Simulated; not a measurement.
# RaSi2 (fluorite): from the first guess to the electronic structure, part 2 of 2

Aim: bring RaSi2 (fluorite) to zero pressure, then compute its bands, density of states and charges. This structure was made by substitution into a known type, so it needn't be the compound's stable form.

DFT PBEsol, scalar-relativistic, plane waves, PAW. Earlier steps stand in the parts before.

## (10) A single point with the electronic structure

Contents of input.yaml:

```yaml
crystal:
  lattice:
    - [0.0, 3.6757518826, 3.6757518826]
    - [3.6757518826, 0.0, 3.6757518826]
    - [3.6757518826, 3.6757518826, 0.0]
  atoms:
    - { symbol: Ra, position: [0.0, 0.0, 0.0] }
    - { symbol: Si, position: [0.25, 0.25, 0.25] }
    - { symbol: Si, position: [0.75, 0.75, 0.75] }
basis:
  ecutwfc: 600
  ecutrho_ratio: 5
kpoints:
  mp_grid: { grid: [8, 8, 8] }
  band_path:
    path:
      - [[0.0, 0.0, 0.0], [0.5, 0.0, 0.5], [0.625, 0.25, 0.625]]
      - [[0.375, 0.375, 0.75], [0.0, 0.0, 0.0], [0.5, 0.5, 0.5], [0.5, 0.25, 0.75], [0.5, 0.0, 0.5]]
    npoints: 14
hamiltonian:
  xc: pbesol
scf:
  occupations: { method: gaussian, width: 0.05 }
  n_extra_bands: 12
output:
  forces: true
  stress: true
  eigenvalues: true
  populations: true
  dos: { projected: true, de: 0.02, nscf_kmesh: { grid: [12, 12, 12] } }
  bader: false
  write_density: true
  write_potential: true
  elf: true
  volumetric_format: npy
```

Started as:

```bash
dft run input.yaml --threads 4 --pin off --max-ram 4096MiB --backend cpu --events-out ev --progress --plain --runs-dir out
```

Standard output:

```text
Warning: RAYON_NUM_THREADS=4 ignored (pool sized by the plan → 4); use --threads N
scf.n_extra_bands = 12 over 14 filled bands (N_el = 28.0): the run solves 26 bands
Engine: dft, aarch64-unknown-linux-gnu
Pseudopotentials: kind: paw
Pseudopotential: Ra, paw, valence charge 20, recommended cutoff 540 eV (normal), Ra.paw
Pseudopotential: Si, paw, valence charge 4, recommended cutoff 420 eV (normal), Si.paw
Functional definition: PBEsol
  exchange = pbesol_x
  correlation = pbesol_c
Crystal: 3 atoms, lattice volume = 99.327 Å³
Basis set: ecut = 600 eV, 3287 PW (Γ), exchange–correlation on 96×96×96 points (8 copies of the dense FFT grid, shifted against one another)
Bands: 26, of which v1, the nominal top of the filled ones, is band 14 counted from 1 (13 counted from 0)
Symmetry: 48 space group operations
Space group: Fm-3m (ITA 225), of the structure as read, at distance tolerance 4.6e-5 Å
k-points: 29 of 512
Non-local potential: Ra, projectors of the file, l = 0: 3, l = 1: 3, l = 2: 3, l = 3: 3
Non-local potential: Si, projectors of the file, l = 0: 2, l = 1: 2, l = 2: 2
PAW form: soft (Blöchl's): semilocal exchange-correlation on the pseudo side does not see the compensation charge
PAW frozen core: Ra, regenerated for the run's functional, and the local potential with it (the file was generated under x = pbe(κ = 0.804, μ = 0.2195149727645171), c = pbe(β = 0.06672455060314922))
PAW frozen core: Si, regenerated for the run's functional, and the local potential with it (the file was generated under x = pbe(κ = 0.804, μ = 0.2195149727645171), c = pbe(β = 0.06672455060314922))
PAW one-centre angular grid: Ra, 590 points (default); XC on 64 Gauss nodes
PAW one-centre angular grid: Si, 110 points (default); XC on 64 Gauss nodes
Initial density: superposition of atomic densities (chi_scale 0.1, normalization cell, long waves kept (reshape's long-wave potential 0.00 eV rms))
Initial wavefunctions: pseudopotential atomic-orbital guess
Functional: x = pbesol(κ = 0.804, μ = 0.12345679012345678), c = pbesol(β = 0.046)
SCF iter   1: F=—  HF=-16425.881399 eV  |F-HF|=—  |Δ(HF+E_count)|=         —  Δρ=1.63e-2  dr2=6.60e-1  ethr=3.10e-3  ⟨swp⟩=7.8  Hψ=4723  notcnv=0  defer=31
preconditioner: auto → none  [insulator: Δε(μ)=0.079 eV  Ē_g=11.348 eV  σ=0.050 eV  W_gap=0.68  n_scr=14 (ndim 8)  ℏωp=14.9 eV  f_vac=0.000  D(μ)=1.39/eV (n_scr^D=8)  ε∞_Penn≈2.7]
SCF iter   2: F=—  HF=-16425.623403 eV  |F-HF|=—  |Δ(HF+E_count)|=   2.58e-1  Δρ=5.46e-3  dr2=4.56e-2  ethr=2.36e-3  ⟨swp⟩=3.4  Hψ=1363  notcnv=0  defer=181
SCF iter   3: F=—  HF=-16425.611495 eV  |F-HF|=—  |Δ(HF+E_count)|=   1.19e-2  Δρ=1.21e-3  dr2=1.40e-3  ethr=1.63e-4  ⟨swp⟩=2.8  Hψ=964  notcnv=0  defer=181
SCF iter   4: F=—  HF=-16425.611797 eV  |F-HF|=—  |Δ(HF+E_count)|=   3.03e-4  Δρ=1.96e-4  dr2=2.61e-5  ethr=4.99e-6  ⟨swp⟩=2.4  Hψ=762  notcnv=0  defer=181
SCF iter   5: F=—  HF=-16425.611854 eV  |F-HF|=—  |Δ(HF+E_count)|=   5.63e-5  Δρ=3.16e-5  dr2=5.46e-7  ethr=9.30e-8  ⟨swp⟩=2.6  Hψ=1133  notcnv=0  defer=181
SCF iter   6: F=-16425.611854 eV  HF=-16425.611854 eV  |F-HF|=2.01e-9  |Δ(HF+E_count)|=   5.15e-7  Δρ=2.51e-6  dr2=3.51e-9  ethr=3.57e-10  ⟨swp⟩=17.7  Hψ=7034  notcnv=0
SCF 1 converged in 6 iterations: F = -16425.611854 eV  dr2 = 3.51e-9
NSCF: frozen V_eff on 86 k-points
NSCF: frozen V_eff on 72 k-points
SCF converged after 6 iterations
Free energy (F): -16425.611854 eV
Harris-Foulkes:  -16425.611854 eV  (|F-HF|=2.01e-9)
Internal energy: -16425.608750 eV  (E = F + TS)
E sigma→0 (E₀):  -16425.610302 eV
Entropy (-TS):   -0.003104 eV (-1.035 meV/atom)
Fermi energy:    6.651508 eV
--- Per-component energies (eV) ---
  E_band       = -594.695835
  E_kinetic    = 399.466919
  E_local      = -3545.091962  (includes V_loc(G=0)·N_el)
  E_nonlocal   = 541.338520
  E_hartree    = 1360.420361
  E_xc         = -700.450320
  E_vxc        = -285.459129  (∫ρ·V_xc dr)
  E_paw        = -12256.302971  (= ΣΔE_a)
  E_vpaw       = -425.791629  (= ΣTr[D̂ρ^β])
  E_aug_tail   = 0.000234  (compensation charges beyond the density's cutoff)
  E_ewald      = -2225.270868
  E_core_change = 0.281336  (= ΣΔE_core)
  E_smearing   = -0.003104  (= −TS)
  E_closure    = -0.000000  (closes the sum)
  Σ components = -16425.611854   (vs F -16425.611854, Δ=0.00e0)
--- Forces (eV/Å), atoms counted from 1 ---
  atom   1  Ra    -0.00000000     0.00000000     0.00000000
  atom   2  Si     0.00000000     0.00000000    -0.00000000
  atom   3  Si     0.00000000     0.00000000    -0.00000000
  max |Σ_I F_I| component: 6.94e-18 eV/Å
--- Stress (GPa, compression-positive) ---
       -0.000036      -0.000000       0.000000
       -0.000000      -0.000036      -0.000000
        0.000000      -0.000000      -0.000036
  P = ⅓ Tr σ = -0.0000 GPa (-0.000 kbar)
--- Band table (eV; the first three rows and the last of 29) ---
  k-point 0: bands = ["-55.9844", "-55.9844", "-55.9792", "-55.9792", "-55.9792", "-22.1388", "-4.1151", "-4.1151", "-4.1151", "-1.2808", "1.5314", "4.9024", "4.9024", "4.9024", "8.5246", "8.5246", "8.5246", "9.5517", "9.5517", "12.2360", "13.5004", "13.5004", "13.5004", "16.2097", "16.2097", "16.2097"]
  k-point 1: bands = ["-55.9844", "-55.9844", "-55.9792", "-55.9792", "-55.9792", "-22.1375", "-4.2448", "-4.1257", "-4.1257", "-1.0412", "1.3308", "5.0036", "5.0036", "5.3037", "8.0796", "8.0796", "8.2548", "10.1998", "10.1998", "12.4106", "12.8556", "13.2991", "13.2991", "15.5517", "15.5517", "16.2267"]
  k-point 2: bands = ["-55.9844", "-55.9844", "-55.9792", "-55.9792", "-55.9792", "-22.1343", "-4.5017", "-4.1511", "-4.1511", "-0.5522", "1.0537", "5.2491", "5.2491", "6.1161", "7.6141", "7.6141", "7.6867", "11.0571", "11.0571", "11.2754", "12.9026", "12.9026", "13.9997", "15.2918", "15.2918", "16.1586"]
  k-point 28: bands = ["-55.9844", "-55.9844", "-55.9792", "-55.9792", "-55.9792", "-22.1268", "-4.5868", "-4.5868", "-4.2958", "0.8080", "0.8080", "4.6048", "5.1572", "7.0067", "7.0067", "8.1804", "9.0240", "10.8884", "11.1235", "12.5497", "12.5497", "13.6638", "13.6638", "14.0761", "14.3694", "14.3839"]
--- Löwdin populations: 3 sites ---
  site symbol       q [e]
     0     Ra     18.2419
     1     Si      4.6987
     2     Si      4.6987
  spilling = 0.012883 (of n_electrons = 28.000000)
```

Wall time 7.2 s (4 threads of Arm Neoverse V1, shared host); peak memory 0.67 GiB.

In short: volume 33.109 Å³/atom, pressure 0.00 GPa, no gap.

Band energies at the corners of the path (eV from the Fermi level), the three nearest on each side:

| point | filled | empty |
| --- | --- | --- |
| Γ | -1.75 -1.75 -1.75 | 1.87 1.87 1.87 |
| X | -2.72 -0.27 -0.27 | 1.41 1.41 2.61 |
| U | -2.23 -0.88 -0.27 | 0.57 1.66 2.26 |
| K | -2.23 -0.88 -0.27 | 0.57 1.66 2.26 |
| L | -5.34 -1.10 -1.10 | 0.07 0.19 0.83 |
| W | -5.84 -2.05 -1.49 | 0.35 0.35 1.53 |

Bands that cross the Fermi level on the path (counted from 0), with the number of crossings: 13: 6, 14: 4.

States per cell in windows of 1 eV (zero at the Fermi level), total and by projection:

| from | to | total | Si 3p | Si 3s |
| --- | --- | --- | --- | --- |
| -7 | -6 | 1.74 | 0.07 | 1.31 |
| -6 | -5 | 2.04 | 0.05 | 1.73 |
| -5 | -4 | 0.00 | 0.00 | 0.00 |
| -4 | -3 | 0.00 | 0.00 | 0.00 |
| -3 | -2 | 0.33 | 0.27 | 0.01 |
| -2 | -1 | 2.83 | 2.47 | 0.05 |
| -1 | 0 | 2.79 | 2.39 | 0.09 |
| 0 | 1 | 2.27 | 1.93 | 0.06 |
| 1 | 2 | 2.98 | 2.55 | 0.05 |
| 2 | 3 | 0.82 | 0.72 | 0.01 |
| 3 | 4 | 1.59 | 0.07 | 0.01 |
| 4 | 5 | 2.52 | 0.11 | 0.01 |
| 5 | 6 | 2.26 | 0.07 | 0.03 |

The maps below are laid out on this run's own conventional cell (a, b, c = 7.352, 7.352, 7.352 Å).

Density in a lattice plane of the grid's cell (edges 7.35 and 7.35 Å, at 0.250 of the third edge), which holds Si.

Ten even steps from ' ' (0.03 e/Å³) to '@' (0.37 e/Å³):
```
    ....::----::::....      ....::::--::::....  
  ....::==******==::....  ....--==++****==--....
....--++%%@@@@@@%%++::......::++%%@@@@@@%%++--..
..::==##@@**==**@@##==::..::==##@@**==**@@##==::
::::++%%@@--  --@@%%++--==--++%%@@--  --@@%%++::
..::==##@@**==**@@##==::..::==##@@**==**@@##==::
....--++%%@@@@@@%%++::......::++%%@@@@@@%%++--..
  ....--==****++==--....  ....::==******==::....
    ....::::--::::....      ....::::----::....  
      ....::::::....          ......==......    
    ....::::--::::....      ....::----::::....  
  ....--==++****==--....  ....::==******==::....
....::++%%@@@@@@%%++--......--++%%@@@@@@%%++::..
..::==##@@**==**@@##==::..::==##@@**==**@@##==::
==--++%%@@--  --@@%%++::::::++%%@@--  --@@%%++--
..::==##@@**==**@@##==::..::==##@@**==**@@##==::
....::++%%@@@@@@%%++--......--++%%@@@@@@%%++::..
  ....::==******==::....  ....--==****++==--....
    ....::::----::....      ....::::--::::....  
      ......==......          ....::::::....    
```
Columns run along the first of these edges and rows up along the second, over one cell in 24 and 20 even steps from the bottom left corner. Atoms in the plane (fractional): Si at (0.25, 0.25), Si at (0.75, 0.75), Si at (0.25, 0.75), Si at (0.75, 0.25).

ELF in the same plane.

Ten even steps from '0' (0.04) to '9' (0.83):
```
000246764200000246764200
012589998521012589998521
236899999863236899999863
458986668985458986668985
569986968996569986968996
458986668985458986668985
236899999863236899999863
012589998521012589998521
000246764200000246764200
000124542100000124542100
000246764200000246764200
012589998521012589998521
236899999863236899999863
458986668985458986668985
569986968996569986968996
458986668985458986668985
236899999863236899999863
012589998521012589998521
000246764200000246764200
000124542100000124542100
```
Columns run along the first of these edges and rows up along the second, over one cell in 24 and 20 even steps from the bottom left corner. Atoms in the plane (fractional): Si at (0.25, 0.25), Si at (0.75, 0.75), Si at (0.25, 0.75), Si at (0.75, 0.25).

Both are smooth fields of the valence electrons: close to the nuclei they are not physical.

Outside the cores ELF peaks at 0.84 in the shell around Si, 1.0 Å from Si.

ELF in the plane through atom 1 (Ra) and two of its nearest Si neighbours, 7.2 Å on a side, that atom in the middle and its first bond to the right.

Ten even steps from ' ' (0.00) to '@' (0.83):
```
--..            ..::==##@@@@@@%%##@@@@%%==::==##%%
==::              ::++%%@@@@********@@%%==::++##**
==::              ::++##@@@@##******@@%%==::++%%**
--..              ..--**%%@@@@%%%%@@@@%%==::==##%%
--::::....          ..::==**%%@@@@@@@@##==::::==**
++++++++--::..        ..::::--==++****++==----::::
%%@@@@%%##==::  ..::++******==::..::--++##%%%%##**
@@@@@@@@@@##--..--##%%%%##%%%%**--::--##@@@@@@@@@@
##****%%@@%%==::++%%**--..--**%%++::==%%@@%%****##
**######@@%%==::**%%==      ==%%**::==%%@@######**
##****%%@@%%==::++%%**--..--**%%++::==%%@@%%****##
@@@@@@@@@@##--::--**%%%%##%%%%##--..--##@@@@@@@@@@
**##%%%%##++--::..::==******++::..  ::==##%%@@@@%%
::::----==++****++==--::::..        ..::--++++++++
**==::::==##@@@@@@@@%%**==::..          ....::::--
%%##==::==%%@@@@%%%%@@@@%%**--..              ..--
**%%++::==%%@@******##@@@@##++::              ::==
**##++::==%%@@********@@@@%%++::              ::==
%%##==::==%%@@@@##%%@@@@@@##==::..            ..--
```
Atoms in the plane (Å from the middle): Si (-3.2, 0.0), Si (1.1, 3.0), Si (-1.1, -3.0), Ra (0.0, 0.0), Si (3.2, 0.0).

## (11) Results

This closing draws on all 2 parts. Changes of volume or cell count from the first structure of part 1.

| quantity | value |
| --- | --- |
| space group | Fm-3m (No. 225) |
| conventional cell | a = 7.352 Å, b = 7.352 Å, c = 7.352 Å, α = 90.00°, β = 90.00°, γ = 90.00° |
| volume | 33.109 Å³/atom |
| pressure | 0.00 GPa |
| gap | none (metal) |
| states at the Fermi level | about 2.2 (mean within 0.5 eV; 1.2 at the level itself) per eV per cell |
| highest ELF outside the cores | 0.84, about 1.0 Å from Si |

What this shows: Over the 7 runs shown the cell moved from 35.54 to 33.11 Å³/atom, a change of -6.8 %, where the pressure is zero within 0.01 GPa. There is no gap at this level of theory; the largest share of the states at the Fermi level is Si 3p (91 % of the projected weight). Spin–orbit coupling is left out, though the cell holds Ra; in elements this heavy it can shift levels and gaps by tenths of an eV.
